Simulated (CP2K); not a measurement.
# PM6 run of CHBrSe (SMILES [Se]=CBr)

Aim: the vertical electron affinity of CHBrSe at PM6, from 2 runs. The job is set up through an ASE script.

The calculation is run with CP2K 2026.2.

2 further runs of the same task are left out: 2 that didn't finish.

## 1. The structure to begin with

CHBrSe: 4 atoms, total charge 0, spin state singlet. As SMILES, `[Se]=CBr`. The shape comes from GFN2-xTB, which is rough for such elements, and wasn't checked as a minimum.

Bond lengths: Se1–C2 1.740 Å, C2–Br3 1.886 Å, C2–H4 1.083 Å. Angles: Se1–C2–Br3 125.7°, Se1–C2–H4 123.0°, Br3–C2–H4 111.3°.

## 2. Energy and gradient at PM6

run.py reads:

```python
import numpy as np
from ase import Atoms
from ase.calculators.cp2k import CP2K

atoms = Atoms(['Se', 'C', 'Br', 'H'],
              positions=[(0.862080, -0.742280, 1.309650),
                         (-0.075970, -0.134600, -0.023710),
                         (0.013350, 1.613560, -0.726340),
                         (-0.799460, -0.736690, -0.559590)])
atoms.set_cell([9.7, 10.4, 10.0])
atoms.center()
inp = """
&FORCE_EVAL
  METHOD QUICKSTEP
  &DFT
    CHARGE 0
    MULTIPLICITY 1
    &QS
      METHOD PM6
      EPS_DEFAULT 1.0E-10
      &SE
        &COULOMB
          CUTOFF [angstrom] 50
          RC_RANGE [angstrom] 0
        &END COULOMB
        &EXCHANGE
          CUTOFF [angstrom] 50
          RC_RANGE [angstrom] 0
        &END EXCHANGE
      &END SE
    &END QS
    &POISSON
      PERIODIC NONE
      POISSON_SOLVER ANALYTIC
    &END POISSON
    &SCF
      SCF_GUESS ATOMIC
      EPS_SCF 1.0E-06
      MAX_SCF 80
      ADDED_MOS 4
      &DIAGONALIZATION
        ALGORITHM STANDARD
      &END DIAGONALIZATION
      &MIXING
        METHOD DIRECT_P_MIXING
        ALPHA 0.4
      &END MIXING
    &END SCF
    &PRINT
      &MOMENTS
        PERIODIC F
        REFERENCE COM
        MAX_MOMENT 1
      &END MOMENTS
      &MO ON
        ENERGIES T
        OCCUPATION_NUMBERS T
        NDIGITS 6
        &EACH
          QS_SCF 0
        &END EACH
        ADD_LAST NUMERIC
      &END MO
      &HIRSHFELD OFF
      &END HIRSHFELD
    &END PRINT
  &END DFT
  &SUBSYS
  &END SUBSYS
&END FORCE_EVAL
"""
calculator = CP2K(command="cp2k.psmp -s", label="qs", inp=inp, basis_set=None, basis_set_file=None, potential_file=None, pseudo_potential=None, xc=None, cutoff=None, max_scf=None, charge=None, uks=False,
            force_eval_method=None, print_level="LOW", poisson_solver=None, stress_tensor=False)
atoms.calc = calculator
print("E / eV:", round(atoms.get_potential_energy(), 6))
forces = atoms.get_forces()
print(np.array2string(forces, precision=5, suppress_small=True))
print("largest force / (eV/A): %.4f" % np.linalg.norm(forces, axis=1).max())
```

Run with:

```
$ OMP_NUM_THREADS=1 python run.py
```

Log:

```text
E / eV: -503.755107
[[-0.09452 -0.0194  -0.09814]
 [ 0.49981 -0.24289  0.67557]
 [-0.11571  0.29216 -0.26484]
 [-0.28958 -0.02987 -0.3126 ]]
largest force / (eV/A): 0.8748
```

qs.out:

```text
CP2K| version string:                                       CP2K version 2026.2
 CP2K| Input file name                                                    qs.inp

 GLOBAL| Basis set file name                                           BASIS_SET
 GLOBAL| Potential file name                                           POTENTIAL
 GLOBAL| Coordinate file name                                      __STD_INPUT__
 GLOBAL| Method name                                                        CP2K
 GLOBAL| Project name                                                         qs
 GLOBAL| Run type                                                   ENERGY_FORCE
 GLOBAL| FFT library                                                       FFTW3
 GLOBAL| Diagonalization library                                       ScaLAPACK
 GLOBAL| Global print level                                                  LOW
 GLOBAL| Total number of message passing processes                             1
 GLOBAL| Number of threads for this process                                    1
 GLOBAL| CPU model name           Intel(R) Xeon(R) Platinum 8259CL CPU @ 2.50GHz

 GENERATE|  Preliminary Number of Bonds generated:                             0
 GENERATE|  Achieved consistency in connectivity generation.

 *** WARNING in qs_kind_types.F:2264 :: Information provided in the input ***
 *** file regarding BASIS for KIND <Se> will be ignored!                  ***

 *** WARNING in qs_kind_types.F:2264 :: Information provided in the input ***
 *** file regarding BASIS for KIND <C> will be ignored!                   ***

 *** WARNING in qs_kind_types.F:2264 :: Information provided in the input ***
 *** file regarding BASIS for KIND <Br> will be ignored!                  ***

 *** WARNING in qs_kind_types.F:2264 :: Information provided in the input ***
 *** file regarding BASIS for KIND <H> will be ignored!                   ***

                                   2008 - 2015

 SEMIEMPIRICAL|                             Coulomb Integral cutoff/taper values
 SEMIEMPIRICAL| Cutoff [a.u.]                                             94.486
 SEMIEMPIRICAL| Taper  [a.u.]                                             94.486
 SEMIEMPIRICAL| Range  [a.u.]                                              0.000

 SEMIEMPIRICAL|                            Exchange Integral cutoff/taper values
 SEMIEMPIRICAL| Cutoff [a.u.]                                             94.486
 SEMIEMPIRICAL| Taper  [a.u.]                                             94.486
 SEMIEMPIRICAL| Range  [a.u.]                                              0.000

 TOTAL NUMBERS AND MAXIMUM NUMBERS

  Total number of            - Atomic kinds:                                   4
                             - Atoms:                                          4
                             - Shell sets:                                     8
                             - Shells:                                         8
                             - Primitive Cartesian functions:                 48
                             - Cartesian basis functions:                     19
                             - Spherical basis functions:                     18

  Maximum angular momentum of the orbital basis functions:                     2

 SCF PARAMETERS         Density guess:                                    ATOMIC
                        --------------------------------------------------------
                        max_scf:                                              80
                        max_scf_history:                                       0
                        max_diis:                                              4
                        --------------------------------------------------------
                        eps_scf:                                        1.00E-06
                        eps_scf_history:                                0.00E+00
                        eps_diis:                                       1.00E-01
                        eps_eigval:                                     1.00E-05
                        --------------------------------------------------------
                        level_shift [a.u.]:                             0.000000
                        added MOs                                         4    0
                        --------------------------------------------------------
                        Mixing method:                           DIRECT_P_MIXING
                        --------------------------------------------------------
                        No outer SCF

 Extrapolation method: initial_guess

 Number of electrons:                                                         18
 Number of occupied orbitals:                                                  9
 Number of molecular orbitals:                                                13

 Number of orbital functions:                                                 18
 Number of independent orbital functions:                                     18

 SCF WAVEFUNCTION OPTIMIZATION

  Step     Update method      Time    Convergence         Total energy    Change
  ------------------------------------------------------------------------------
     1 P_Mix/Diag. 0.40E+00    0.0     0.81955428       -16.0905561262 -1.61E+01
     2 P_Mix/Diag. 0.40E+00    0.0     0.45097565       -16.9024566375 -8.12E-01
     3 P_Mix/Diag. 0.40E+00    0.0     0.28877129       -17.4857931884 -5.83E-01
     4 P_Mix/Diag. 0.40E+00    0.0     0.18501278       -17.8727105200 -3.87E-01
     5 P_Mix/Diag. 0.40E+00    0.0     0.12945255       -18.1191161156 -2.46E-01
     6 P_Mix/Diag. 0.40E+00    0.0     0.09409592       -18.2725084181 -1.53E-01
     7 DIIS/Diag.  0.36E-02    0.0     0.10261167       -18.3667568229 -9.42E-02
     8 P_Mix/Diag. 0.40E+00    0.0     0.00239410       -18.5126378747 -1.46E-01
     9 DIIS/Diag.  0.20E-03    0.0     0.00418754       -18.5126423259 -4.45E-06
    10 DIIS/Diag.  0.30E-03    0.0     0.00118352       -18.5126583261 -1.60E-05
    11 DIIS/Diag.  0.35E-03    0.0     0.00091144       -18.5126559264  2.40E-06
    12 DIIS/Diag.  0.42E-03    0.0     0.00128134       -18.5126546248  1.30E-06
    13 DIIS/Diag.  0.58E-03    0.0     0.00465660       -18.5126493162  5.31E-06
    14 DIIS/Diag.  0.45E-04    0.0     0.00011414       -18.5126603267 -1.10E-05
    15 DIIS/Diag.  0.28E-04    0.0     0.00007886       -18.5126603462 -1.95E-08
    16 DIIS/Diag.  0.61E-05    0.0     0.00002369       -18.5126603526 -6.39E-09
    17 DIIS/Diag.  0.15E-05    0.0     0.00000809       -18.5126603533 -7.10E-10
    18 DIIS/Diag.  0.30E-06    0.0     0.00000091       -18.5126603534 -5.42E-11

  *** SCF run converged in    18 steps ***

  Core-core repulsion energy [eV]:                            575.20530371819984
  Core Hamiltonian energy [eV]:                              -765.57831300650037
  Two-electron integral energy [eV]:                         -626.76419558672387
  Electronic energy [eV]:                                   -1078.96041079986230

  Total energy [eV]:                                         -503.75510708166246

  Atomic reference energy [eV]:                               505.86788579553968
  Heat of formation [kcal/mol]:                                48.72183844980542

 MO| EIGENVALUES AND OCCUPATION NUMBERS
 MO|
 MO|  Index      Eigenvalue [a.u.]        Eigenvalue [eV]             Occupation
 MO|      1              -1.001149             -27.242642               2.000000
 MO|      2              -0.921437             -25.073583               2.000000
 MO|      3              -0.775591             -21.104913               2.000000
 MO|      4              -0.579140             -15.759213               2.000000
 MO|      5              -0.526530             -14.327598               2.000000
 MO|      6              -0.464976             -12.652633               2.000000
 MO|      7              -0.405175             -11.025386               2.000000
 MO|      8              -0.369858             -10.064337               2.000000
 MO|      9              -0.321872              -8.758578               2.000000
 MO|     10              -0.078217              -2.128394               0.000000
 MO|     11              -0.021346              -0.580862               0.000000
 MO|     12               0.010801               0.293902               0.000000
 MO|     13               0.167650               4.561981               0.000000
 MO| Sum:                                                              18.000000
 MO| E(Fermi):           -0.321872 a.u.         -8.758578 eV
 MO| Band gap:            0.243655 a.u.          6.630184 eV

 SE_DIPOLE| Dipole type                                             non-periodic
 SE_DIPOLE| Moment [a.u.]           0.30829371       0.16621675       0.26989033
 SE_DIPOLE| Moment [Debye]          0.78360436       0.42248081       0.68599272
 SE_DIPOLE| Derivative [a.u.]       0.00000000       0.00000000       0.00000000

 ENERGY| Total FORCE_EVAL ( QS ) energy [hartree]            -18.512660353373885

 -------------------------------------------------------------------------------
 -                                                                             -
 -                                T I M I N G                                  -
 -                                                                             -
 -------------------------------------------------------------------------------
 SUBROUTINE                       CALLS  ASD         SELF TIME        TOTAL TIME
                                MAXIMUM       AVERAGE  MAXIMUM  AVERAGE  MAXIMUM
 CP2K                                 1  1.0    0.124    0.124    0.187    0.187
 qs_forces                            1  2.0    0.000    0.000    0.048    0.048
 qs_energies                          1  3.0    0.000    0.000    0.045    0.045
 scf_env_do_scf                       1  4.0    0.000    0.000    0.043    0.043
 scf_env_do_scf_inner_loop           18  5.0    0.001    0.001    0.043    0.043
 qs_scf_new_mos                      18  6.0    0.000    0.000    0.032    0.032
 calculate_dm_sparse                 18  7.0    0.000    0.000    0.018    0.018
 cp_dbcsr_plus_fm_fm_t               18  8.0    0.000    0.000    0.018    0.018
 dbcsr_multiply_generic              18  9.0    0.001    0.001    0.013    0.013
 read_input                           1  2.0    0.005    0.005    0.008    0.008
 rebuild_ks_matrix                   19  6.8    0.000    0.000    0.008    0.008
 build_se_fock_matrix                19  7.8    0.000    0.000    0.008    0.008
 qs_ks_update_qs_env                 18  6.0    0.000    0.000    0.008    0.008
 make_m2s                            36 10.0    0.001    0.001    0.007    0.007
 build_fock_matrix_coulomb           19  8.8    0.001    0.001    0.006    0.006
 -------------------------------------------------------------------------------

 -------------------------------------------------------------------------------
```

It took 2.1 s on 1 thread of Intel Xeon Platinum 8259CL at 2.50GHz (Skylake/Cascade Lake), shared host; peak memory 0.19 GiB.

[end of part 1 of 2]
